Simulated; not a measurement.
# InBi2P: the cost of one run

Computed with an electronic-structure code (DFT PBE+D3(BJ), scalar-relativistic, plane waves, PAW, unless a step's input says otherwise).

17 further runs of the same task are left out: 1 that didn't finish, 16 set aside as unsound or not needed. Runs told in other sessions of the task aren't counted.

**1. Starting point**

It takes space group P3m1 (No. 156, trigonal). Conventional cell: a = 4.241 Å, b = 4.241 Å, c = 19.752 Å, α = 90.00°, β = 90.00°, γ = 120.00°. In (site symmetry 3m) has 3 P at 2.50 Å in its first shell of neighbours. P (site symmetry 3m) has 3 In at 2.50 Å in its first shell of neighbours. Bi (site symmetry 3m) is surrounded by 3 Bi at 3.01 Å.

As a file:

```cif
data_structure
_symmetry_space_group_name_H-M 'P3m1'
_symmetry_Int_Tables_number 156
_cell_length_a 4.2412
_cell_length_b 4.2412
_cell_length_c 19.7516
_cell_angle_alpha 90.000
_cell_angle_beta 90.000
_cell_angle_gamma 120.000
_cell_volume 307.69
loop_
_atom_site_label
_atom_site_type_symbol
_atom_site_symmetry_multiplicity
_atom_site_Wyckoff_symbol
_atom_site_fract_x
_atom_site_fract_y
_atom_site_fract_z
_atom_site_occupancy
In1 In 1 b 0.33333 0.66667 0.25336 1
P1 P 1 c 0.66667 0.33333 0.22783 1
Bi1 Bi 1 c 0.66667 0.33333 0.51903 1
Bi2 Bi 1 b 0.33333 0.66667 0.43056 1
```

**2. Plan of the line**

Atoms count from 1 in the order of the input.

The upper layer of a bilayer is slid along a line and lifted, both layers rigid.

- slide of the upper layer along the long diagonal of the hexagonal surface cell, from Bi4 above In1: 9 values from 0.00 to 6.53 Å, periodic
- distance between the facing planes of atoms: 6 values from 3.50 to 5.30 Å

Nothing else is relaxed. Energies count from the two layers apart. Points are written as (first, second).

**3. Point (5.71 Å, 3.50 Å)**

Contents of input.yaml:

```yaml
crystal:
  lattice:
    - [4.2411826095, 0.0, 0.0]
    - [-2.1205913047, 3.6729718819, 0.0]
    - [0.0, 0.0, 19.7515892275]
  atoms:
    - { symbol: In, position: [0.3333333333, 0.6666666667, 0.2533586913] }
    - { symbol: P, position: [0.6666666667, 0.3333333333, 0.2278297684] }
    - { symbol: Bi, position: [1.4444444444, -0.4444444444, 0.5190260444] }
    - { symbol: Bi, position: [1.1111111111, -0.1111111111, 0.4305596223] }
basis:
  ecutwfc: 420
kpoints:
  mp_grid: { grid: [9, 9, 1] }
hamiltonian:
  xc: pbe
  pseudopotentials: { kind: paw, paw: { folder: soft_1 } }
  dispersion: d3bj
scf:
  occupations: { method: gaussian, width: 0.05 }
output:
  forces: true
  eigenvalues: true
efield:
  axis: 3
  dipole_correction: true
  ramp_width: 0.04
```

Run with:

```
dft run input.yaml --threads 1 --pin off --max-ram 3072MiB --backend cpu --events-out ev --progress --plain --runs-dir out
```

What time and memory should one allow on 1 thread of Arm Neoverse N1, shared host?

About 38 s, with a peak of 0.51 GiB.
